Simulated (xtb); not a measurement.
# GFN0-xTB run of C2HF3Zr (SMILES C#[C][Zr]([F])([F])[F])

Aim: the energy difference between two shapes of C2HF3Zr at GFN0-xTB, from 2 runs. 

The results are computed with xtb 6.7.1.

5 further runs of the same task are left out: 5 set aside as unsound or not needed.

### Step 1. Starting point

The species is C2HF3Zr (7 atoms), meant as a singlet with charge 0. SMILES: `C#[C][Zr]([F])([F])[F]`. Geometry: a GFN2-xTB relaxation, a rough one for these elements and not checked as a minimum.

Bond lengths: C1–C2 1.211 Å, C2–Zr3 2.182 Å, Zr3–F4 1.864 Å, Zr3–F5 1.863 Å, Zr3–F6 1.864 Å, C1–H7 1.059 Å. Angles: C1–C2–Zr3 176.3°, C2–Zr3–F4 111.3°, C2–Zr3–F5 110.1°, C2–Zr3–F6 110.6°, F4–Zr3–F5 108.3°, F4–Zr3–F6 108.2°, F5–Zr3–F6 108.2°, C2–C1–H7 178.8°.

### Step 2. Energy and forces at GFN0-xTB

geom.xyz

```xyz
7

C      1.72420    -1.03727     0.98782
C      0.76249    -0.52117     0.46326
Zr    -0.89314     0.52287    -0.50155
F     -2.12463    -0.67698    -1.22025
F     -0.25348     1.60225    -1.87924
F     -1.78390     1.61018     0.72205
H      2.56846    -1.49989     1.42791
```

Run with:

```bash
$ xtb geom.xyz --uhf 0 --grad --gfn 0 > xtb.out
```

Log:

```text
* xtb version 6.7.1
[...]
          :  # basis functions                  32          :
[...]
          :  # electrons                        34          :
[...]
 Zeroth order Hamiltonian       ...        0 min,  0.000 sec ( 17.358%)
[...]
         ::                     SUMMARY                     ::
         :::::::::::::::::::::::::::::::::::::::::::::::::::::
         :: total energy             -18.285939239092 Eh    ::
         :: gradient norm              0.035626147592 Eh/a0 ::
         :: HOMO-LUMO gap              3.760383818330 eV    ::
         ::.................................................::
         :: H0 energy                -18.180580572611 Eh    ::
         :: repulsion energy           0.183751964943 Eh    ::
         :: electrostat energy        -0.287499134875 Eh    ::
         :: -> Gsolv                   0.000000000000 Eh    ::
         ::    -> Gsasa                0.000000000000 Eh    ::
         ::    -> Gshift               0.000000000000 Eh    ::
         :: dispersion energy         -0.001611496548 Eh    ::
         :: short-range corr.         -0.000000000000 Eh    ::
         :: add. restraining           0.000000000000 Eh    ::
         :: total charge               0.000000000000 e     ::
         :::::::::::::::::::::::::::::::::::::::::::::::::::::
[...]
        17        2.0000           -0.4407121             -11.9924 (HOMO)
        18                         -0.3025205              -8.2320 (LUMO)
[...]
     #   Z          covCN         q      C6AA      α(0)
     1   6 C        1.927    -0.066    33.438     9.328
     2   6 C        1.788    -0.342    42.759    10.557
     3  40 Zr       2.748     1.203   283.484    34.919
     4   9 F        0.641    -0.316    12.584     4.089
     5   9 F        0.641    -0.316    12.581     4.089
     6   9 F        0.641    -0.316    12.581     4.089
     7   1 H        0.927     0.153     1.371     1.831
[...]
     #   Z sym  total        # sym  WBO       # sym  WBO       # sym  WBO
 ---------------------------------------------------------------------------
     1   6 C    3.967 --     2 C    2.919     7 H    0.956
     2   6 C    3.572 --     1 C    2.919     3 Zr   0.641
     3  40 Zr   3.078 --     5 F    0.776     6 F    0.776     4 F    0.776
                             2 C    0.641
     4   9 F    0.785 --     3 Zr   0.776
     5   9 F    0.785 --     3 Zr   0.776
     6   9 F    0.785 --     3 Zr   0.776
     7   1 H    0.986 --     1 C    0.956
 ---------------------------------------------------------------------------
[...]
          | TOTAL ENERGY              -18.285939239092 Eh   |
          | GRADIENT NORM               0.035626147592 Eh/α |
          | HOMO-LUMO GAP               3.760383818330 eV   |
           -------------------------------------------------
[...]
```

Standard error:

```text
normal termination of xtb
```

It took 0.029 s on 1 thread of Intel Xeon 6975P-C (Granite Rapids), shared host.

### Step 3. The distorted shape: a single-point energy at GFN0-xTB

struc.tmol

```
$coord
      3.109599140129     -2.041941674238      2.378927085412  c
      1.356583362263     -1.130383145146      1.118307795209  c
     -1.775049984479      0.777956781808     -1.355481651933  zr
     -4.024209576913     -1.422544252644     -2.605144310065  f
     -0.344073773867      2.999101184444     -3.570682865907  f
     -3.706486144127      3.129605670611      1.275856151946  f
      4.829722345070     -2.808979618498      2.803295322315  h
$end
```

Run with:

```bash
$ xtb struc.tmol -c 0 --json --sp --gfn 0 > out.txt
```

Log:

```text
* xtb version 6.7.1
[...]
          :  # basis functions                  32          :
[...]
          :  # electrons                        34          :
[...]
 Zeroth order Hamiltonian       ...        0 min,  0.000 sec ( 15.230%)
[...]
         ::                     SUMMARY                     ::
         :::::::::::::::::::::::::::::::::::::::::::::::::::::
         :: total energy             -18.264961975756 Eh    ::
         :: gradient norm              0.146924370499 Eh/a0 ::
         :: HOMO-LUMO gap              3.610363634720 eV    ::
         ::.................................................::
         :: H0 energy                -18.152175800972 Eh    ::
         :: repulsion energy           0.170448451167 Eh    ::
         :: electrostat energy        -0.281674889654 Eh    ::
         :: -> Gsolv                   0.000000000000 Eh    ::
         ::    -> Gsasa                0.000000000000 Eh    ::
         ::    -> Gshift               0.000000000000 Eh    ::
         :: dispersion energy         -0.001559736297 Eh    ::
         :: short-range corr.         -0.000000000000 Eh    ::
         :: add. restraining           0.000000000000 Eh    ::
         :: total charge               0.000000000000 e     ::
         :::::::::::::::::::::::::::::::::::::::::::::::::::::
[...]
        17        2.0000           -0.4407307             -11.9929 (HOMO)
        18                         -0.3080523              -8.3825 (LUMO)
[...]
     #   Z          covCN         q      C6AA      α(0)
     1   6 c        1.913    -0.107    34.648     9.495
     2   6 c        1.770    -0.285    40.653    10.296
     3  40 zr       2.708     1.166   286.427    35.152
     4   9 f        0.641    -0.333    12.779     4.121
     5   9 f        0.641    -0.326    12.697     4.108
     6   9 f        0.634    -0.281    12.179     4.023
     7   1 h        0.929     0.166     1.290     1.776
[...]
     #   Z sym  total        # sym  WBO       # sym  WBO       # sym  WBO
 ---------------------------------------------------------------------------
     1   6 c    3.960 --     2 c    2.932     7 h    0.959
     2   6 c    3.516 --     1 c    2.932     3 zr   0.572
     3  40 zr   2.911 --     4 f    0.844     5 f    0.813     6 f    0.600
                             2 c    0.572
     4   9 f    0.853 --     3 zr   0.844
     5   9 f    0.821 --     3 zr   0.813
     6   9 f    0.606 --     3 zr   0.600
     7   1 h    0.986 --     1 c    0.959
 ---------------------------------------------------------------------------
[...]
          | TOTAL ENERGY              -18.264961975756 Eh   |
          | GRADIENT NORM               0.146924370499 Eh/α |
          | HOMO-LUMO GAP               3.610363634720 eV   |
           -------------------------------------------------
[...]
```

Standard error:

```text
normal termination of xtb
```

Run time: 0.025 s. Hardware: 1 thread of Intel Xeon 6975P-C (Granite Rapids), shared host.

### Step 4. Summary of results

At GFN0-xTB:

```
                                       quantity         value
                      first shape: total energy  -18.28594 Eh
                     first shape: dipole moment        1.39 D
                       first shape: HOMO energy     -11.99 eV
                       first shape: LUMO energy      -8.23 eV
                     first shape: HOMO–LUMO gap       3.76 eV
                 first shape: dispersion energy  -4.23 kJ/mol
          first shape: largest force on an atom    0.975 eV/Å
    first shape: mean polarisability (D4 model)    68.9 bohr³
                  distorted shape: total energy  -18.26496 Eh
                 distorted shape: dipole moment        3.81 D
                   distorted shape: HOMO energy     -11.99 eV
                   distorted shape: LUMO energy      -8.38 eV
                 distorted shape: HOMO–LUMO gap       3.61 eV
             distorted shape: dispersion energy  -4.10 kJ/mol
distorted shape: mean polarisability (D4 model)    69.0 bohr³
         energy change with the atoms displaced      0.571 eV
```

In words: With the atoms displaced the energy rises by 0.57 eV (55.1 kJ/mol). The first shape isn't relaxed at this level, so the change isn't measured from a minimum. The largest force (first shape) is 0.97 eV/Å: the shape isn't a stationary point for this species at this level.
